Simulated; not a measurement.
# Te3Pd: what a guessed cell relaxes into, part 2 of 4

Aim: relax a trial structure of Te3Pd and see where it ends.

DFT PBE, scalar-relativistic, plane waves, PAW.

## (3) Rough relaxation on the coarse mesh

Input file input.yaml:

```yaml
crystal:
  lattice:
    - [6.2736873, 0.0, 0.0]
    - [0.0, 6.2736873, 0.0]
    - [0.0, 0.0, 6.2736873]
  atoms:
    - { symbol: Te, position: [0.25, 0.0, 0.5] }
    - { symbol: Te, position: [0.75, 0.0, 0.5] }
    - { symbol: Te, position: [0.5, 0.25, 0.0] }
    - { symbol: Te, position: [0.5, 0.75, 0.0] }
    - { symbol: Te, position: [0.0, 0.5, 0.25] }
    - { symbol: Te, position: [0.0, 0.5, 0.75] }
    - { symbol: Pd, position: [0.0, 0.0, 0.0] }
    - { symbol: Pd, position: [0.5, 0.5, 0.5] }
basis:
  ecutwfc: 420
kpoints:
  mp_grid: { grid: [4, 4, 4] }
hamiltonian:
  xc: pbe
scf:
  occupations: { method: gaussian, width: 0.1 }
  lower_state_search: "off"
output:
  forces: true
  stress: true
  eigenvalues: true
relax:
  adjacent_minimum: "off"
  f_tol: 0.04
  max_steps: 70
  cell: { stress_tol: 0.4 }
```

Run with:

```
dft run input.yaml --threads 1 --pin off --max-ram 2560MiB --backend cpu --events-out ev --progress --plain --runs-dir out
```

Output:

```text
Warning: RAYON_NUM_THREADS=1 ignored (pool sized by the plan → 1); use --threads N
Engine: dft, x86_64-unknown-linux-gnu
Pseudopotentials: kind: paw
Pseudopotential: Te, paw, valence charge 16, recommended cutoff 420 eV (normal), Te.paw
Pseudopotential: Pd, paw, valence charge 18, recommended cutoff 420 eV (normal), Pd.paw
Functional definition: PBE
  parameter kappa = 0.804
  parameter beta = 0.06672455060314922
  exchange = pbe_x(kappa = kappa, mu = beta*pi^2/3)
  correlation = pbe_c(beta = beta)
Crystal: 8 atoms, lattice volume = 246.927 Å³
Basis set: ecut = 420 eV, 4801 PW (Γ), exchange–correlation on 90×90×90 points (8 copies of the dense FFT grid, shifted against one another)
Bands: 80, of which v1, the nominal top of the filled ones, is band 66 counted from 1 (65 counted from 0)
Symmetry: 48 space group operations
Space group: Pm-3n (ITA 223), of the structure as read, at distance tolerance 6.3e-5 Å
k-points: 10 of 64
Non-local potential: Te, projectors of the file, l = 0: 2, l = 1: 2, l = 2: 2, l = 3: 2
Non-local potential: Pd, projectors of the file, l = 0: 2, l = 1: 2, l = 2: 2, l = 3: 1
PAW form: soft (Blöchl's): semilocal exchange-correlation on the pseudo side does not see the compensation charge
PAW one-centre angular grid: Te, 590 points (default); XC on 64 Gauss nodes
PAW one-centre angular grid: Pd, 590 points (default); XC on 64 Gauss nodes
Initial density: superposition of atomic densities (neutral atoms: chi_scale 0, normalization atom), corrected by the library's trained network
Initial wavefunctions: pseudopotential atomic-orbital guess
Functional: x = pbe(κ = 0.804, μ = 0.2195149727645171), c = pbe(β = 0.06672455060314922)
SCF iter   1: F=—  HF=-55820.979869 eV  |F-HF|=—  |Δ(HF+E_count)|=         —  Δρ=3.52e-3  dr2=4.27e-2  ethr=1.77e-3  ⟨swp⟩=7.3  Hψ=3070  notcnv=0  defer=9
preconditioner: auto → Kerker (q_TF=auto, 2.458 Å⁻¹)  [metal: Δε(μ)=0.016 eV  Ē_g=7.059 eV  σ=0.100 eV  W_gap=0.09  n_scr=80 (ndim 8)  ℏωp=17.7 eV  f_vac=0.000  D(μ)=8.85/eV (n_scr^D=80)]
SCF iter   2: F=—  HF=-55820.975706 eV  |F-HF|=—  |Δ(HF+E_count)|=   4.16e-3  Δρ=1.67e-3  dr2=9.98e-3  ethr=3.23e-5  ⟨swp⟩=2.0  Hψ=1006  notcnv=0  defer=10
SCF iter   3: F=—  HF=-55820.973942 eV  |F-HF|=—  |Δ(HF+E_count)|=   1.76e-3  Δρ=3.98e-4  dr2=8.08e-4  ethr=7.56e-6  ⟨swp⟩=2.0  Hψ=962  notcnv=0  defer=10
SCF iter   4: F=—  HF=-55820.973791 eV  |F-HF|=—  |Δ(HF+E_count)|=   1.51e-4  Δρ=1.32e-4  dr2=1.01e-4  ethr=6.12e-7  ⟨swp⟩=2.0  Hψ=1014  notcnv=0  defer=10
SCF iter   5: F=—  HF=-55820.973780 eV  |F-HF|=—  |Δ(HF+E_count)|=   1.13e-5  Δρ=3.11e-5  dr2=3.52e-6  ethr=7.62e-8  ⟨swp⟩=2.3  Hψ=1039  notcnv=0  defer=10
SCF iter   6: F=—  HF=-55820.973731 eV  |F-HF|=—  |Δ(HF+E_count)|=   4.87e-5  Δρ=8.59e-6  dr2=1.57e-7  ethr=2.67e-9  ⟨swp⟩=2.0  Hψ=1334  notcnv=0  defer=10
SCF iter   7: F=-55820.973731 eV  HF=-55820.973731 eV  |F-HF|=7.42e-10  |Δ(HF+E_count)|=   8.59e-8  Δρ=2.93e-6  dr2=2.22e-8  ethr=7.58e-11  ⟨swp⟩=11.0  Hψ=3367  notcnv=0
SCF 1 converged in 7 iterations: F = -55820.973731 eV  dr2 = 2.22e-8
relax step   1: F+E_penalty+E_count = -55820.97373094 eV  Δ(F+E_penalty+E_count) = +0.000e0 eV  max|allowed force component| = 1.739e-18 eV/Å  Δτ_max = 0.0000 Å  P = -7.229 GPa  Ω = 246.927 Å³  (7 SCF iters, dr2 threshold 1.00e-7 eV, accepted)
Crystal: 8 atoms, lattice volume = 212.546 Å³
Basis set: ecut = 420 eV, 4139 PW (Γ), exchange–correlation on 90×90×90 points (8 copies of the dense FFT grid, shifted against one another)
Initial density: handed on by an earlier stage of this run
Initial wavefunctions: those handed on with the density
iter 1 solved again at ethr=7.96e-4 eV; its pass at ethr=3.10e-3 eV (dr2=1.05e0 eV) is discarded
SCF iter   1: F=—  HF=-55822.183396 eV  |F-HF|=—  |Δ(HF+E_count)|=         —  Δρ=1.55e-2  dr2=1.05e0  ethr=7.96e-4  ⟨swp⟩=1.7  Hψ=4202  notcnv=0
preconditioner: auto → Kerker (q_TF=auto, 2.520 Å⁻¹)  [metal: Δε(μ)=0.072 eV  Ē_g=7.602 eV  σ=0.100 eV  W_gap=0.38  n_scr=56 (ndim 8)  ℏωp=19.1 eV  f_vac=0.000  D(μ)=9.18/eV (n_scr^D=80)]
SCF iter   2: F=—  HF=-55822.108683 eV  |F-HF|=—  |Δ(HF+E_count)|=   7.47e-2  Δρ=7.29e-3  dr2=2.74e-1  ethr=7.96e-4  ⟨swp⟩=1.3  Hψ=807  notcnv=0
SCF iter   3: F=—  HF=-55822.081054 eV  |F-HF|=—  |Δ(HF+E_count)|=   2.76e-2  Δρ=1.72e-3  dr2=1.92e-2  ethr=2.08e-4  ⟨swp⟩=1.0  Hψ=800  notcnv=0
SCF iter   4: F=—  HF=-55822.079387 eV  |F-HF|=—  |Δ(HF+E_count)|=   1.67e-3  Δρ=3.33e-4  dr2=2.45e-4  ethr=1.45e-5  ⟨swp⟩=1.9  Hψ=935  notcnv=0
SCF iter   5: F=—  HF=-55822.079325 eV  |F-HF|=—  |Δ(HF+E_count)|=   6.26e-5  Δρ=6.69e-5  dr2=9.93e-6  ethr=1.85e-7  ⟨swp⟩=2.1  Hψ=1042  notcnv=0
SCF iter   6: F=—  HF=-55822.079326 eV  |F-HF|=—  |Δ(HF+E_count)|=   1.50e-6  Δρ=2.04e-5  dr2=1.83e-6  ethr=6.06e-10  ⟨swp⟩=10.4  Hψ=4026  notcnv=0
SCF iter   7: F=-55822.079326 eV  HF=-55822.079326 eV  |F-HF|=2.98e-9  |Δ(HF+E_count)|=   1.61e-7  Δρ=5.61e-6  dr2=8.90e-8  ethr=6.06e-10  ⟨swp⟩=4.9  Hψ=2642  notcnv=0
SCF 2 converged in 7 iterations: F = -55822.079326 eV  dr2 = 8.90e-8
relax step   2: F+E_penalty+E_count = -55822.07932610 eV  Δ(F+E_penalty+E_count) = -1.106e0 eV  max|allowed force component| = 4.301e-18 eV/Å  Δτ_max = 0.0000 Å  P = -2.102 GPa  Ω = 212.546 Å³  energy of the carried Pulay correction = +6.211e-3 eV  (7 SCF iters, dr2 threshold 8.00e-7 eV, accepted)
Crystal: 8 atoms, lattice volume = 201.089 Å³
Basis set: ecut = 420 eV, 3887 PW (Γ), exchange–correlation on 90×90×90 points (8 copies of the dense FFT grid, shifted against one another)
iter 1 solved again at ethr=9.91e-5 eV; its pass at ethr=3.10e-3 eV (dr2=1.31e-1 eV) is discarded
SCF iter   1: F=—  HF=-55822.136750 eV  |F-HF|=—  |Δ(HF+E_count)|=         —  Δρ=5.67e-3  dr2=1.35e-1  ethr=9.91e-5  ⟨swp⟩=1.6  Hψ=3396  notcnv=0
preconditioner: auto → Resta (q_TF=auto, 2.543 Å⁻¹)  ε∞=7.2  [insulator: Δε(μ)=0.112 eV  Ē_g=7.888 eV  σ=0.100 eV  W_gap=0.54  n_scr=56 (ndim 8)  ℏωp=19.6 eV  f_vac=0.000  D(μ)=6.93/eV (n_scr^D=56)  ε∞_Penn≈7.2]
SCF iter   2: F=—  HF=-55822.124281 eV  |F-HF|=—  |Δ(HF+E_count)|=   1.25e-2  Δρ=2.47e-3  dr2=3.05e-2  ethr=9.91e-5  ⟨swp⟩=1.0  Hψ=800  notcnv=0
preconditioner: auto → Kerker (q_TF=auto, 2.543 Å⁻¹)  [metal: Δε(μ)=0.102 eV  Ē_g=7.901 eV  σ=0.100 eV  W_gap=0.50  n_scr=56 (ndim 8)  ℏωp=19.6 eV  f_vac=0.000  D(μ)=6.65/eV (n_scr^D=56)]
SCF iter   3: F=—  HF=-55822.120550 eV  |F-HF|=—  |Δ(HF+E_count)|=   3.73e-3  Δρ=4.82e-4  dr2=1.36e-3  ethr=2.31e-5  ⟨swp⟩=1.8  Hψ=816  notcnv=0
SCF iter   4: F=—  HF=-55822.120394 eV  |F-HF|=—  |Δ(HF+E_count)|=   1.55e-4  Δρ=9.19e-5  dr2=1.62e-5  ethr=1.03e-6  ⟨swp⟩=2.0  Hψ=999  notcnv=0
SCF iter   5: F=—  HF=-55822.120349 eV  |F-HF|=—  |Δ(HF+E_count)|=   4.60e-5  Δρ=2.23e-5  dr2=2.40e-6  ethr=1.23e-8  ⟨swp⟩=2.0  Hψ=1086  notcnv=0
SCF iter   6: F=-55822.120348 eV  HF=-55822.120348 eV  |F-HF|=1.53e-8  |Δ(HF+E_count)|=   2.23e-7  Δρ=6.73e-6  dr2=9.57e-8  ethr=6.06e-10  ⟨swp⟩=8.2  Hψ=3314  notcnv=0
SCF 3 converged in 6 iterations: F = -55822.120348 eV  dr2 = 9.57e-8
relax step   3: F+E_penalty+E_count = -55822.12034827 eV  Δ(F+E_penalty+E_count) = -4.102e-2 eV  max|allowed force component| = 9.830e-18 eV/Å  Δτ_max = 0.0000 Å  P = +1.205 GPa  Ω = 201.089 Å³  energy of the carried Pulay correction = +8.493e-3 eV  (6 SCF iters, dr2 threshold 8.00e-7 eV, accepted)
Crystal: 8 atoms, lattice volume = 205.117 Å³
Basis set: ecut = 420 eV, 3959 PW (Γ), exchange–correlation on 90×90×90 points (8 copies of the dense FFT grid, shifted against one another)
iter 1 solved again at ethr=1.30e-5 eV; its pass at ethr=3.10e-3 eV (dr2=1.72e-2 eV) is discarded
SCF iter   1: F=—  HF=-55822.135526 eV  |F-HF|=—  |Δ(HF+E_count)|=         —  Δρ=2.02e-3  dr2=1.77e-2  ethr=1.30e-5  ⟨swp⟩=2.2  Hψ=4115  notcnv=0
preconditioner: auto → Kerker (q_TF=auto, 2.535 Å⁻¹)  [metal: Δε(μ)=0.069 eV  Ē_g=7.829 eV  σ=0.100 eV  W_gap=0.35  n_scr=56 (ndim 8)  ℏωp=19.4 eV  f_vac=0.000  D(μ)=6.64/eV (n_scr^D=56)]
SCF iter   2: F=—  HF=-55822.133862 eV  |F-HF|=—  |Δ(HF+E_count)|=   1.66e-3  Δρ=9.29e-4  dr2=4.52e-3  ethr=1.30e-5  ⟨swp⟩=1.0  Hψ=800  notcnv=0
SCF iter   3: F=—  HF=-55822.133321 eV  |F-HF|=—  |Δ(HF+E_count)|=   5.41e-4  Δρ=1.73e-4  dr2=1.52e-4  ethr=3.42e-6  ⟨swp⟩=1.9  Hψ=826  notcnv=0
SCF iter   4: F=—  HF=-55822.133262 eV  |F-HF|=—  |Δ(HF+E_count)|=   5.99e-5  Δρ=3.09e-5  dr2=2.69e-6  ethr=1.15e-7  ⟨swp⟩=2.0  Hψ=1011  notcnv=0
iter 5 did not close the SCF: its close was put off for the readings that it lacked (scf_convergence_deferred on its scf_iter line)
SCF iter   5: F=-55822.133261 eV  HF=-55822.133262 eV  |F-HF|=1.18e-7  |Δ(HF+E_count)|=   1.83e-8  Δρ=8.33e-6  dr2=2.65e-7  ethr=2.04e-9  ⟨swp⟩=2.0  Hψ=1222  notcnv=0
SCF iter   6: F=-55822.133262 eV  HF=-55822.133262 eV  |F-HF|=6.95e-9  |Δ(HF+E_count)|=   2.82e-9  Δρ=2.24e-6  dr2=1.41e-8  ethr=2.01e-10  ⟨swp⟩=4.6  Hψ=2841  notcnv=0
SCF 4 converged in 6 iterations: F = -55822.133262 eV  dr2 = 1.41e-8
relax step   4: F+E_penalty+E_count = -55822.13326156 eV  Δ(F+E_penalty+E_count) = -1.291e-2 eV  max|allowed force component| = 5.042e-18 eV/Å  Δτ_max = 0.0000 Å  P = -0.087 GPa  Ω = 205.117 Å³  energy of the carried Pulay correction = +7.677e-3 eV  (6 SCF iters, dr2 threshold 8.00e-7 eV, accepted)
Basis set: ecut = 420 eV, 3959 PW (Γ), exchange–correlation on 80×80×80 points (8 copies of the dense FFT grid, shifted against one another)
Initial wavefunctions: pseudopotential atomic-orbital guess (no wavefunctions were taken with the density)
iter 1 solved again at ethr=8.32e-8 eV; its pass at ethr=3.10e-3 eV (dr2=1.10e-4 eV) is discarded
SCF iter   1: F=—  HF=-55822.125090 eV  |F-HF|=—  |Δ(HF+E_count)|=         —  Δρ=2.73e-4  dr2=2.34e-5  ethr=8.32e-8  ⟨swp⟩=3.8  Hψ=5148  notcnv=0
preconditioner: auto → Kerker (q_TF=auto, 2.535 Å⁻¹)  [metal: Δε(μ)=0.082 eV  Ē_g=7.820 eV  σ=0.100 eV  W_gap=0.41  n_scr=56 (ndim 8)  ℏωp=19.4 eV  f_vac=0.000  D(μ)=6.75/eV (n_scr^D=56)]
SCF iter   2: F=—  HF=-55822.124869 eV  |F-HF|=—  |Δ(HF+E_count)|=   2.21e-4  Δρ=1.39e-4  dr2=7.76e-6  ethr=1.77e-8  ⟨swp⟩=2.0  Hψ=1463  notcnv=0
SCF iter   3: F=—  HF=-55822.124878 eV  |F-HF|=—  |Δ(HF+E_count)|=   9.78e-6  Δρ=2.66e-5  dr2=4.80e-7  ethr=5.88e-9  ⟨swp⟩=2.1  Hψ=1448  notcnv=0
SCF iter   4: F=—  HF=-55822.124879 eV  |F-HF|=—  |Δ(HF+E_count)|=   3.17e-7  Δρ=2.17e-6  dr2=6.00e-9  ethr=3.64e-10  ⟨swp⟩=2.0  Hψ=985  notcnv=0
iter 5 did not close the SCF: its close was put off for the readings that it lacked (scf_convergence_deferred on its scf_iter line)
SCF iter   5: F=-55822.124879 eV  HF=-55822.124879 eV  |F-HF|=2.11e-10  |Δ(HF+E_count)|=  3.13e-10  Δρ=4.51e-7  dr2=3.57e-10  ethr=4.55e-12  ⟨swp⟩=2.0  Hψ=1085  notcnv=0
SCF iter   6: F=-55822.124879 eV  HF=-55822.124879 eV  |F-HF|=5.82e-11  |Δ(HF+E_count)|=  1.24e-10  Δρ=1.70e-7  dr2=1.14e-10  ethr=1.00e-12  ⟨swp⟩=4.0  Hψ=3349  notcnv=0
SCF 5 converged in 6 iterations: F = -55822.124879 eV  dr2 = 1.14e-10
relax step   5: F+E_penalty+E_count = -55822.12487881 eV  Δ(F+E_penalty+E_count) = +8.383e-3 eV  max|allowed force component| = 4.066e-18 eV/Å  Δτ_max = 0.0000 Å  P = -0.092 GPa  Ω = 205.117 Å³  stress off target by 9.21e-2 GPa  SCF on the basis re-selected at this cell (its energy is not comparable with the rows above)  (6 SCF iters)
basis re-selected at this cell: Δ(F+E_penalty+E_count) = +8.383e-3 eV, ΔP = -0.005 GPa vs the last step (what re-selecting the basis moved, of the pressure what is left beyond the Pulay correction that the steps carried, after the strain that the cell walked since its last selection, with what the two solves' SCF thresholds leave and, on support functions, any second-order correction that the steps lacked; it is no measure of the basis error at this ecutwfc). The dense FFT grid was sized anew with the basis: this SCF ran on 40×40×40 points, the steps before it on 45×45×45, so part of this shift can come from that change (see relax.cell in the input reference). This SCF's stress stands 9.21e-2 GPa from its target on what of the cell is left free (relax.cell.stress_tol is 4.00e-1 GPa) and its largest allowed force component is 4.07e-18 eV/Å (relax.f_tol is 4.00e-2 eV/Å): within both
SCF converged after 6 iterations
Free energy (F): -55822.124879 eV
Harris-Foulkes:  -55822.124879 eV  (|F-HF|=5.82e-11)
Internal energy: -55822.091115 eV  (E = F + TS)
E sigma→0 (E₀):  -55822.107997 eV
Entropy (-TS):   -0.033764 eV (-4.220 meV/atom)
Fermi energy:    12.313620 eV
--- Per-component energies (eV) ---
  E_band       = -1803.725939
  E_kinetic    = 2109.697524
  E_local      = -10706.987326  (includes V_loc(G=0)·N_el)
  E_nonlocal   = -1422.932501
  E_hartree    = 6099.201844
  E_xc         = -1079.580621
  E_vxc        = -1043.023783  (∫ρ·V_xc dr)
  E_paw        = -35475.341764  (= ΣΔE_a)
  E_vpaw       = -2938.883316  (= ΣTr[D̂ρ^β])
  E_aug_tail   = -0.000909  (compensation charges beyond the density's cutoff)
  E_ewald      = -15346.147362
  E_smearing   = -0.033764  (= −TS)
  E_closure    = -0.000000  (closes the sum)
  Σ components = -55822.124879   (vs F -55822.124879, Δ=0.00e0)
--- Forces (eV/Å), atoms counted from 1 ---
  atom   1  Te    -0.00000000    -0.00000000    -0.00000000
  atom   2  Te     0.00000000     0.00000000     0.00000000
  atom   3  Te     0.00000000    -0.00000000    -0.00000000
  atom   4  Te    -0.00000000     0.00000000     0.00000000
  atom   5  Te    -0.00000000     0.00000000     0.00000000
  atom   6  Te     0.00000000    -0.00000000    -0.00000000
  atom   7  Pd    -0.00000000     0.00000000     0.00000000
  atom   8  Pd     0.00000000     0.00000000     0.00000000
  max |Σ_I F_I| component: 1.01e-18 eV/Å
--- Stress (GPa, compression-positive) ---
       -0.092090      -0.000000      -0.000000
       -0.000000      -0.092090      -0.000000
       -0.000000      -0.000000      -0.092090
  P = ⅓ Tr σ = -0.0921 GPa (-0.921 kbar)
--- Band table (eV; the first three rows and the last of 10) ---
  k-point 0: bands = ["-71.3005", "-71.3005", "-37.0751", "-37.0751", "-37.0751", "-37.0751", "-37.0751", "-37.0751", "-25.2585", "-25.2558", "-25.2558", "-25.1940", "-25.1940", "-25.1940", "-25.1828", "-25.1828", "-25.1828", "-25.1496", "-25.1496", "-25.1496", "-25.1463", "-25.1463", "-25.1463", "-25.1459", "-25.1384", "-25.1384", "-25.1364", "-25.1364", "-25.1364", "-25.1349", "-25.1331", "-25.1331", "-25.1331", "-25.1292", "-25.1292", "-25.1119", "-25.1119", "-25.1119", "-1.6330", "0.2741", "0.2741", "2.3793", "2.3793", "2.3793", "6.4039", "6.4039", "6.9382", "7.4320", "7.4320", "7.4320", "8.8554", "8.8554", "8.8554", "9.9392", "9.9392", "9.9392", "10.5647", "10.5647", "10.7767", "10.7767", "10.8411", "10.8411", "10.8411", "12.1176", "12.1176", "12.1176", "12.9878", "12.9878", "12.9878", "13.4755", "13.7139", "16.2299", "16.2299", "16.2299", "16.3217", "16.3217", "16.3217", "17.7496", "18.6141", "18.6141"]
  k-point 1: bands = ["-71.3005", "-71.3005", "-37.0751", "-37.0751", "-37.0751", "-37.0751", "-37.0751", "-37.0751", "-25.2574", "-25.2561", "-25.2356", "-25.1926", "-25.1914", "-25.1914", "-25.1846", "-25.1794", "-25.1794", "-25.1538", "-25.1538", "-25.1491", "-25.1472", "-25.1472", "-25.1468", "-25.1445", "-25.1383", "-25.1383", "-25.1381", "-25.1380", "-25.1378", "-25.1348", "-25.1335", "-25.1332", "-25.1323", "-25.1323", "-25.1293", "-25.1293", "-25.1117", "-25.1117", "-1.4178", "-0.0904", "0.4830", "1.8795", "2.3989", "2.3989", "6.2116", "6.4151", "7.1672", "7.1672", "7.7656", "8.4677", "9.0099", "9.2557", "9.2557", "9.5121", "9.7854", "10.0351", "10.0351", "10.6141", "10.6141", "10.6256", "10.6424", "10.7980", "11.2940", "12.1583", "12.2474", "12.2474", "12.5598", "12.5598", "12.7026", "13.3337", "13.9955", "14.6701", "16.3150", "16.3150", "16.8670", "17.3726", "17.3726", "17.7049", "18.5910", "18.5910"]
  k-point 2: bands = ["-71.3005", "-71.3005", "-37.0751", "-37.0751", "-37.0751", "-37.0751", "-37.0751", "-37.0751", "-25.2568", "-25.2568", "-25.1897", "-25.1897", "-25.1894", "-25.1894", "-25.1840", "-25.1840", "-25.1683", "-25.1683", "-25.1661", "-25.1661", "-25.1479", "-25.1479", "-25.1468", "-25.1468", "-25.1411", "-25.1411", "-25.1400", "-25.1400", "-25.1376", "-25.1376", "-25.1343", "-25.1343", "-25.1318", "-25.1318", "-25.1293", "-25.1293", "-25.1114", "-25.1114", "-0.8262", "-0.8262", "1.0708", "1.0708", "2.4190", "2.4190", "6.2840", "6.2840", "6.9661", "6.9661", "8.7773", "8.7773", "9.3962", "9.3962", "9.6380", "9.6380", "10.2323", "10.2323", "10.2722", "10.2722", "10.4325", "10.4325", "10.9965", "10.9965", "11.3486", "11.3486", "11.5126", "11.5126", "12.3290", "12.3290", "13.0108", "13.0108", "13.8540", "13.8540", "16.2996", "16.2996", "18.0705", "18.0705", "18.5747", "18.5747", "18.5917", "18.5917"]
  k-point 9: bands = ["-71.3005", "-71.3005", "-37.0751", "-37.0751", "-37.0751", "-37.0751", "-37.0751", "-37.0751", "-25.1849", "-25.1849", "-25.1849", "-25.1849", "-25.1849", "-25.1849", "-25.1695", "-25.1695", "-25.1695", "-25.1695", "-25.1684", "-25.1684", "-25.1684", "-25.1684", "-25.1684", "-25.1684", "-25.1638", "-25.1638", "-25.1387", "-25.1387", "-25.1387", "-25.1387", "-25.1387", "-25.1387", "-25.1322", "-25.1322", "-25.1322", "-25.1322", "-25.1322", "-25.1322", "0.5403", "0.5403", "0.5403", "0.5403", "0.5403", "0.5403", "6.5785", "6.5785", "9.5461", "9.5461", "9.5461", "9.5461", "9.8752", "9.8752", "9.8752", "9.8752", "9.8752", "9.8752", "9.9937", "9.9937", "9.9937", "9.9937", "9.9937", "9.9937", "11.9108", "11.9108", "11.9108", "11.9108", "11.9108", "11.9108", "12.9264", "12.9264", "12.9264", "12.9264", "16.3021", "16.3021", "16.9119", "16.9119", "16.9119", "16.9119", "16.9119", "16.9119"]
--- Relaxed structure (4 steps of the walk, 4 accepted, 1 SCFs on fresh bases) ---
  F+E_penalty+E_count = -55822.12487881 eV   max|allowed force component| = 4.066e-18 eV/Å   (the final SCF, on the basis selected at the relaxed cell)
  cell:  # Å, volume = 205.1173 Å³
    - [5.8974931726022275, 1.3040150665121914e-34, -1.7975346147614202e-33]
    - [5.155874955286663e-34, 5.8974931726022275, -3.851859888774472e-34]
    - [-2.182720603638867e-33, -3.851859888774472e-34, 5.8974931726022275]
  atoms:
    - { symbol: Te, position: [0.25, 1.404317966743894e-34, 0.5] }
    - { symbol: Te, position: [0.75, 4.0661565549568813e-35, 0.5] }
    - { symbol: Te, position: [0.5, 0.25, 9.748183139249037e-36] }
    - { symbol: Te, position: [0.5, 0.75, -1.32757163510942e-35] }
    - { symbol: Te, position: [-4.514592965386196e-35, 0.5, 0.25] }
    - { symbol: Te, position: [-3.4913085435931654e-35, 0.5, 0.75] }
    - { symbol: Pd, position: [8.516544418682724e-36, -7.941446582020725e-35, -3.20276032406901e-36] }
    - { symbol: Pd, position: [0.5, 0.5, 0.5] }
```

Run time: 54 s. Hardware: 1 thread of AMD EPYC 7B13 (Zen 3), shared host; peak memory 0.61 GiB.

Relaxation path:

```
step  E - E(step 1) (eV/cell)  largest force component (eV/Å)  pressure (GPa)  volume (Å³)
   1                   0.0000                          0.0000           -7.23       246.93
   2                  -1.1056                          0.0000           -2.10       212.55
   3                  -1.1466                          0.0000            1.20       201.09
   4                  -1.1595                          0.0000           -0.09       205.12
   5                  -1.1511                          0.0000           -0.09       205.12
```

Step 1 is the start. Step 5 repeats the geometry before it on a plane-wave basis chosen anew for that cell, so its energy need not be comparable with the rows above.

|  | before | after | change |
| --- | --- | --- | --- |
| a (Å) | 6.274 | 5.897 | -6.0 % |
| b (Å) | 6.274 | 5.897 | -6.0 % |
| c (Å) | 6.274 | 5.897 | -6.0 % |
| volume (Å³/atom) | 30.87 | 25.64 | -16.9 % |
| shortest distance (Å) | 3.137 | 2.949 | -6.0 % |
| space group (0.01 Å) | Pm-3n | Pm-3n | same |

Forces and stress were held to the start's 48 operations: a distortion of lower symmetry was not tested.

(Continued in part 3 of 4.)
